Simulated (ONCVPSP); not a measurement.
**Ni: generating and testing an ONCV potential**

Task: generate the file, and judge it by its errors in other configurations, its logarithmic derivatives, its ghosts and its cutoff.

The numbers are computed with ONCVPSP 4.0.1.1 (patched build) (PBE, scalar-relativistic, spin-unpolarised reference atom).

### Step 1. The design

Typed settings, in words:

```json
{"element": "nickel (Ni, Z = 28)", "type": "optimised norm-conserving Vanderbilt (ONCV)", "frozen core": "[Ne]", "valence charge": "18", "reference configuration": "3s2 3p6 3d8 4s2", "partial waves": "3s+4s: rc 1.35 bohr, ncon 3, nbas 6, qcut 9.7 1/bohr, 2 projectors; 3p: rc 1.15 bohr, ncon 4, nbas 7, qcut 9.4 1/bohr, 2 projectors, debl 0.8 Ha; 3d: rc 1.15 bohr, ncon 4, nbas 9, qcut 13.4 1/bohr, local", "local potential": "the d channel", "core correction": "Teter function, fcfact 4.5, rcfact 1.6"}
```

An earlier all-electron run gives the scale for the radii.

All-electron outer shells of the reference configuration (PBE, scalar-relativistic, ld1.x):

```tsv
shell	level (eV)	outermost node (bohr)	outermost maximum (bohr)
2p	-844.68	–	0.16
3s	-111.06	0.30	0.64
3p	-71.39	0.27	0.65
3d	-8.87	–	0.63
4s	-5.64	0.92	2.24
4p	-1.22	1.00	3.17
```

### Step 2. The generation run

Contents of Ni.dat:

```
# ATOM AND REFERENCE CONFIGURATION
# atsym  z   nc   nv     iexc    psfile
  Ni 28.00    3    4        4      upf
#
#   n    l    f
    1    0    2.00
    2    0    2.00
    2    1    6.00
    3    0    2.00
    3    1    6.00
    3    2    8.00
    4    0    2.00
#
# PSEUDOPOTENTIAL AND OPTIMIZATION
# lmax
    2
#
#   l,   rc,      ep,       ncon, nbas, qcut
    0    1.35    0.00    3    6    9.70
    1    1.15    0.00    4    7    9.40
    2    1.15    0.00    4    9   13.40
#
# LOCAL POTENTIAL
# lloc, lpopt,  rc(5),   dvloc0
    2    5    1.15    0.00
#
# VANDERBILT-KLEINMAN-BYLANDER PROJECTORs
# l, nproj, debl
    0    2    1.80
    1    2    0.80
    2    0    3.30
#
# MODEL CORE CHARGE
# icmod, fcfact, rcfact
    3    4.50    1.60
#
# LOG DERIVATIVE ANALYSIS
# epsh1, epsh2, depsh
   -6.00    5.00    0.04
#
# OUTPUT GRID
# rlmax, drl
    6.00    0.01
#
# TEST CONFIGURATIONS
# ncnf
    4
# nvcnf
#   n    l    f
    4
    3    0    2.00
    3    1    6.00
    3    2    8.00
    4    0    1.00
#
    4
    3    0    2.00
    3    1    6.00
    3    2    8.00
    4    0    0.00
#
    4
    3    0    2.00
    3    1    6.00
    3    2    7.00
    4    0    0.00
#
    5
    3    0    2.00
    3    1    6.00
    3    2    7.00
    4    0    2.00
    4    1    1.00
#
```

Run with:

```bash
$ oncvpsp.x < Ni.dat > Ni.out
```

The output, Ni.out (without the consistency checks and plot data):

```text
ONCVPSP  (Optimized Norm-Conservinng Vanderbilt PSeudopotential)
scalar-relativistic version 4.0.1.1, modified

#   n    l    f        energy (Ha)
    1    0    2.00    -3.0179302E+02
    2    0    2.00    -3.6081658E+01
    2    1    6.00    -3.1041524E+01
    3    0    2.00    -4.0813551E+00
    3    1    6.00    -2.6234603E+00
    3    2    8.00    -3.2611809E-01
    4    0    2.00    -2.0737762E-01

Reference configufation results
  iterations    31
  all-electron total energy (Ha)   -1.52053716D+03

Begin loop to  construct optimized pseudo wave functions
and semi-local pseudopoentials for all angular momenta

Calculating optimized projector #   1

 for l=   0

    Fraction of norm inside rc  0.968875
    Optimizing pswf for qcut=   9.70 a_B^-1,  ecut=  47.05 Ha
    Residual kinetic energy error=  1.03D-06 Ha

    Energy error per electron        Cutoff
         Ha          eV             Ha
         0.01000     0.27211       11.54
         0.00100     0.02721       27.59
         0.00010     0.00272       35.18
         0.00001     0.00027       41.10

Calculating optimized projector #   2

 for l=   0

    Fraction of norm inside rc  0.052028
    Optimizing pswf for qcut=   9.70 a_B^-1,  ecut=  47.05 Ha
    Residual kinetic energy error=  3.16D-07 Ha

    Energy error per electron        Cutoff
         Ha          eV             Ha
         0.01000     0.27211        8.39
         0.00100     0.02721       21.72
         0.00010     0.00272       32.49
         0.00001     0.00027       39.18

WARNING wellstate: negative energy specified for n= 4 l=  1
WARNING scattering state with energy  0.25000000
WARNING will be used for the first projector

   Wellstate for l =  1  n =  4
     eigenvalue =   0.2500
     asymptotic potential =   0.7500
     half-point radius =  3.1439

Calculating optimized projector #   1

 for l=   1

    Fraction of norm inside rc  0.880902
    Optimizing pswf for qcut=   9.41 a_B^-1,  ecut=  44.31 Ha
    Residual kinetic energy error=  1.26D-04 Ha

    Energy error per electron        Cutoff
         Ha          eV             Ha
         0.01000     0.27211       30.94
         0.00100     0.02721       38.25
         0.00010     0.00272       45.78
         0.00001     0.00027      102.47

Calculating optimized projector #   2

 for l=   1

    Fraction of norm inside rc  0.045093
    Optimizing pswf for qcut=   9.41 a_B^-1,  ecut=  44.31 Ha
    Residual kinetic energy error=  2.26D-05 Ha

    Energy error per electron        Cutoff
         Ha          eV             Ha
         0.01000     0.27211       23.91
         0.00100     0.02721       32.98
         0.00010     0.00272       40.25
         0.00001     0.00027       47.87

Calculating optimized projector #   1

 for l=   2

    Fraction of norm inside rc  0.696700
    Optimizing pswf for qcut=  13.40 a_B^-1,  ecut=  89.74 Ha
    Residual kinetic energy error=  5.47D-06 Ha

    Energy error per electron        Cutoff
         Ha          eV             Ha
         0.01000     0.27211       60.52
         0.00100     0.02721       71.57
         0.00010     0.00272       80.02
         0.00001     0.00027       88.11

Construct Vanderbilt / Kleinmman-Bylander projectors

B matrix Hermiticity error, ll=   0
   1   2    4.1110E-04

  Orthonormal projector coefficients -1.6215E+02  1.3301E+01

B matrix Hermiticity error, ll=   1
   1   2    3.4472E-04

  Orthonormal projector coefficients  9.1824E+00 -3.2774E+00

Model core correction analysis
  based on d2Exc/dn_idn_j

d2excae - all-electron derivatives

   -4.366262D-02   -4.047965D-02   -2.932659D-02   -1.880464D-03
   -4.047985D-02   -3.883720D-02   -2.894607D-02   -2.235711D-03
   -2.932700D-02   -2.894630D-02   -2.657990D-02   -6.554948D-03
   -1.880311D-03   -2.235406D-03   -6.553522D-03   -3.205955D-02

d2excps - pseudofunction derivatives with no core correction

   -5.359042D-02   -4.128135D-02   -3.098073D-02   -2.682576D-03
   -4.128299D-02   -3.966430D-02   -3.183014D-02   -2.293857D-03
   -3.098137D-02   -3.183032D-02   -2.827674D-02   -6.549696D-03
   -2.682861D-03   -2.293552D-03   -6.548271D-03   -3.210964D-02

rms 2nd derivative error    2.815335E-03

rmatch, rhocmatch    0.3712   62.9231

Teter function model core charge with specified parameters

d2excps - pseudofunction derivatives with core correction

   -3.709860D-02   -3.545048D-02   -2.819583D-02   -1.652422D-03
   -3.545040D-02   -3.607853D-02   -2.972124D-02   -1.940951D-03
   -2.819590D-02   -2.972138D-02   -2.689946D-02   -6.383103D-03
   -1.652244D-03   -1.940632D-03   -6.381675D-03   -3.204567D-02

rms 2nd derivative error    2.567626E-03

Pseudoatom total energy -169.563020

Diagnostic tests using Vanderbilt-Kleinman-Bylander pseudopotentials
  1 or more projectors used as specified by nproj input data

   l    rcore       rmatch      e in        delta e   norm test  slope test

   0   1.3515116   1.3925464  -4.0813551   0.0000060   1.0001443   1.0001207
   0   1.3515116   1.3925464  -0.2073776   0.0000059   1.0000472   1.0000273

   1   1.1568373   1.1919613  -2.6234603  -0.0000146   1.0002430   1.0002566
   1   1.1568373   1.1919613   0.2500000   0.0000188   1.0002757   1.0002757

   2   1.1568373   1.1919613  -0.3261181  -0.0000036   0.9999985   1.0000105

 Testing for bound ghosts
   n   l    E NL Schr. Eq   E Basis Diag.   E Cutoff

       0                     -154.101208     70.53  WARNING - GHOST(-)
   1   0       -4.081349       -4.080795     70.53
   2   0       -0.207372       -0.097863     70.53

   2   1       -2.623475       -2.623418    166.89

 Testing for highly-localized positive-energy ghosts
       l    <radius>/rc     E Basis Diag.   E Cutoff

Test configuration 0

   n   l     f        eae           eps        diff
   1   0  2.0000 -301.79302479
   2   0  2.0000  -36.08165790
   2   1  6.0000  -31.04152425
   3   0  2.0000   -4.08135507   -4.08134903    6.04D-06
   3   1  6.0000   -2.62346029   -2.62347486   -1.46D-05
   3   2  8.0000   -0.32611809   -0.32612168   -3.59D-06
   4   0  2.0000   -0.20737762   -0.20737174    5.89D-06

    Total energies and differences
      AE_ref= -1.52053716D+03  AE_tst= -1.52053716D+03  dif=  0.00D+00
      PS_ref= -1.69563020D+02  PS_tst= -1.69563020D+02  dif= -2.84D-14
      PSP excitation error=  2.84D-14

Test configuration 1

   n   l     f        eae           eps        diff
   1   0  2.0000 -302.12970706
   2   0  2.0000  -36.41105929
   2   1  6.0000  -31.37153017
   3   0  2.0000   -4.41610021   -4.41610831   -8.10D-06
   3   1  6.0000   -2.95872329   -2.95863179    9.15D-05
   3   2  8.0000   -0.65871516   -0.65884485   -1.30D-04
   4   0  1.0000   -0.48450941   -0.48446233    4.71D-05

    Total energies and differences
      AE_ref= -1.52053716D+03  AE_tst= -1.52019455D+03  dif=  3.43D-01
      PS_ref= -1.69563020D+02  PS_tst= -1.69220390D+02  dif=  3.43D-01
      PSP excitation error= -1.96D-05

Test configuration 2

   n   l     f        eae           eps        diff
   1   0  2.0000 -302.52322818
   2   0  2.0000  -36.79354193
   2   1  6.0000  -31.75492161
   3   0  2.0000   -4.80484065   -4.80522880   -3.88D-04
   3   1  6.0000   -3.34774717   -3.34770836    3.88D-05
   3   2  8.0000   -1.04241554   -1.04285206   -4.37D-04

    Total energies and differences
      AE_ref= -1.52053716D+03  AE_tst= -1.51955692D+03  dif=  9.80D-01
      PS_ref= -1.69563020D+02  PS_tst= -1.68582776D+02  dif=  9.80D-01
      PSP excitation error= -2.39D-06

Test configuration 3

   n   l     f        eae           eps        diff
   1   0  2.0000 -303.27509033
   2   0  2.0000  -37.56643301
   2   1  6.0000  -32.52586860
   3   0  2.0000   -5.53382286   -5.54101621   -7.19D-03
   3   1  6.0000   -4.06840434   -4.07281821   -4.41D-03
   3   2  7.0000   -1.72953876   -1.73165911   -2.12D-03

    Total energies and differences
      AE_ref= -1.52053716D+03  AE_tst= -1.51818005D+03  dif=  2.36D+00
      PS_ref= -1.69563020D+02  PS_tst= -1.67204460D+02  dif=  2.36D+00
      PSP excitation error= -1.45D-03

Test configuration 4

   n   l     f        eae           eps        diff
   1   0  2.0000 -302.10576411
   2   0  2.0000  -36.42177835
   2   1  6.0000  -31.37902253
   3   0  2.0000   -4.38657161   -4.39098843   -4.42D-03
   3   1  6.0000   -2.92183820   -2.92481746   -2.98D-03
   3   2  7.0000   -0.59568835   -0.59625841   -5.70D-04
   4   0  2.0000   -0.29677667   -0.29693705   -1.60D-04
   4   1  1.0000   -0.09620227   -0.09621490   -1.26D-05

    Total energies and differences
      AE_ref= -1.52053716D+03  AE_tst= -1.52014964D+03  dif=  3.88D-01
      PS_ref= -1.69563020D+02  PS_tst= -1.69175105D+02  dif=  3.88D-01
      PSP excitation error= -3.92D-04
```

It took 4.5 s on 1 thread of Neoverse-N1, shared host.

The projector energies used in the p channel were -2.623, 0.250 Ha; the program set a typed value aside.

Partial waves on a coarse radial grid (AE all-electron, PS pseudo):

```
r (bohr)    3p AE   3p PS    3s AE   3s PS
   0.068  -0.4399  0.0369   0.0289  0.1967
   0.135  -0.6400  0.1399  -0.6163  0.3855
   0.202  -0.4218  0.2954  -0.6231  0.5642
   0.270  -0.0093  0.4862  -0.2230  0.7301
   0.338   0.4146  0.6865   0.2811  0.8753
   0.405   0.7572  0.8709   0.7142  0.9932
   0.473   1.0027  1.0260   1.0292  1.0836
   0.540   1.1475  1.1349   1.2126  1.1413
   0.608   1.2136  1.1954   1.2917  1.1672
   0.675   1.2183  1.2069   1.2907  1.1615
   0.742   1.1815  1.1777   1.2370  1.1279
   0.810   1.1165  1.1171   1.1495  1.0697
   0.878   1.0356  1.0370   1.0447  0.9930
   0.945   0.9484  0.9491   0.9353  0.9055
   1.013   0.8580  0.8581   0.8253  0.8105
   1.080   0.7710  0.7708   0.7223  0.7162
   1.148   0.6869  0.6868   0.6259  0.6240
   1.215   0.6099  0.6097   0.5400  0.5396
   1.283   0.5380  0.5379   0.4623  0.4622
   1.350   0.4738  0.4737   0.3950  0.3950
   1.418   0.4152  0.4151   0.3355  0.3354
   1.485   0.3637  0.3636   0.2847  0.2846
   1.553   0.3172  0.3171   0.2403  0.2403
   1.620   0.2767  0.2766   0.2030  0.2029
   1.688   0.2405  0.2404   0.1706  0.1705
   1.755   0.2092  0.2092   0.1435  0.1435
```

Densities times 4π (e/bohr³); a dash where the program caps the true core:

```
r (bohr)  pseudo valence  true core  model core
   0.068           19.67          –       271.6
   0.202           33.84          –       195.6
   0.338           57.46      108.9       98.21
   0.473            67.9      11.25       32.86
   0.608           55.78      1.076       6.444
   0.742           35.54     0.1022      0.5342
   0.878           19.79   0.009393    0.000895
   1.013           10.84  0.0008869    0.005512
   1.148            6.09  8.469e-05   0.0002275
   1.283           3.541  8.198e-06   0.0002603
   1.418           2.162  7.975e-07   5.175e-05
   1.553           1.395      1e-07   1.923e-05
   1.688          0.9515          0   1.269e-05
```

### Step 3. Transferability, from the output's test configurations

Energies count from the reference configuration 3s2 3p6 3d8 4s2; the error is all-electron less pseudo.

```tsv
valence configuration	charge	ΔE all-electron (eV)	error AE − PS (meV)
3s2 3p6 3d8 4s1	+1	9.323	-0.5
3s2 3p6 3d8 4s0	+2	26.674	-0.1
3s2 3p6 3d7 4s0	+3	64.140	-39
3s2 3p6 3d7 4s2 4p1	0	10.545	-11
```

### Step 4. Logarithmic derivatives

Taken from the files of the generation run. The phase is arctan(r·R′/R) of the radial function R, unwrapped, with energies in Ha. A pole is an energy at which the radial function vanishes at the test radius. The pseudo phase is shifted by a multiple of π to meet the all-electron one at the reference energy. Levels narrower than the energy grid can be missing from the poles. The last column is the largest difference on the grid between −0.5 and +0.5 Ha.

| channel | radius (bohr) | reference (Ha) | poles AE | poles PS | window around the reference with phases within 0.05 rad (Ha) | largest difference near zero (rad) |
| --- | --- | --- | --- | --- | --- | --- |
| s | 1.37 | -0.21 | -3.70 | -3.70 | the whole range | 0.001 |
| p | 1.17 | -2.62 | -1.43 | -1.43 | below 4.5 | 0.000 |
| d | 1.17 | -0.33 | 1.01 | 1.13 | below 2.0 | 0.009 |

Phases (rad) along the scan:

```
E (Ha)    d AE    d PS    p AE    p PS
 -5.96   1.234   1.243   1.076   1.075
 -5.40   1.208   1.219   0.982   0.981
 -4.84   1.176   1.189   0.819   0.818
 -4.28   1.135   1.150   0.493   0.492
 -3.72   1.079   1.098  -0.177  -0.177
 -3.16   0.998   1.021  -0.896  -0.896
 -2.60   0.869   0.900  -1.266  -1.266
 -2.04   0.639   0.679  -1.452  -1.452
 -1.48   0.178   0.223  -1.563  -1.563
 -0.92  -0.543  -0.527  -1.643  -1.643
 -0.36  -1.080  -1.080  -1.709  -1.709
  0.20  -1.357  -1.352  -1.770  -1.770
  0.76  -1.517  -1.502  -1.832  -1.832
  1.32  -1.628  -1.601  -1.902  -1.902
  1.88  -1.721  -1.677  -1.988  -1.989
  2.44  -1.811  -1.743  -2.103  -2.105
  3.00  -1.913  -1.808  -2.269  -2.275
  3.56  -2.045  -1.877  -2.525  -2.540
  4.12  -2.240  -1.959  -2.909  -2.945
  4.68  -2.556  -2.064  -3.378  -3.432
```

### Step 5. Plane-wave cutoff and ghosts

From the same output: the cutoffs (Ha) at which the residual kinetic energy of the hardest occupied pseudo-wave falls to 1 and 0.1 mHa per electron are 72 Ha and 80 Ha.

The program's own ghost test: GHOST(-) flagged for s at -4193.3 eV; no localised positive-energy state flagged.

Cutoff (Ha) at which the first wave of each channel reaches a given error (Ha per electron):

```
  error     s      p     d
1.0e-02  11.5   30.9  60.5
3.2e-03  21.7   34.8  66.1
1.0e-03  27.6   38.3  71.6
3.2e-04  31.8   41.4  76.0
1.0e-04  35.2   45.8  80.0
3.2e-05  38.1   74.3  83.6
1.0e-05  41.1  102.5  88.1
```

### Step 6. Outcome

```
                                                quantity                         value
  cutoffs for 1 and 0.1 mHa per electron, occupied waves               72 Ha and 80 Ha
                                            bound ghosts              s at -4193.31 eV
                                          GHOST(+) flags            none at low energy
                            largest test error (AE − PS)  -39 meV, for 3s2 3p6 3d7 4s0
largest phase difference near zero energy, channels read                     0.009 rad
 rms error of d²Exc/dn², without and with the model core             2.82 and 2.57 mHa
                 projector energies reset by the program           p: -2.623, 0.250 Ha
```

In words: A bound ghost (s) makes it unfit for use: electrons can fall into a state that the atom doesn't have. By total energies transferability is fair: the largest error is 39 meV on 64.1 eV, for 3s2 3p6 3d7 4s0. That test lies far up in energy; among those under 40 eV, nearer to bonding, the largest error is 11 meV. It counts as very hard, with 72 Ha needed at the looser tolerance. At the looser tolerance the 3d wave is the slowest; 3p needs 38 Ha. Near zero energy the phases of the channels with partial waves agree within 0.009 rad. These are tests on the free atom; a crystal test is still owed.
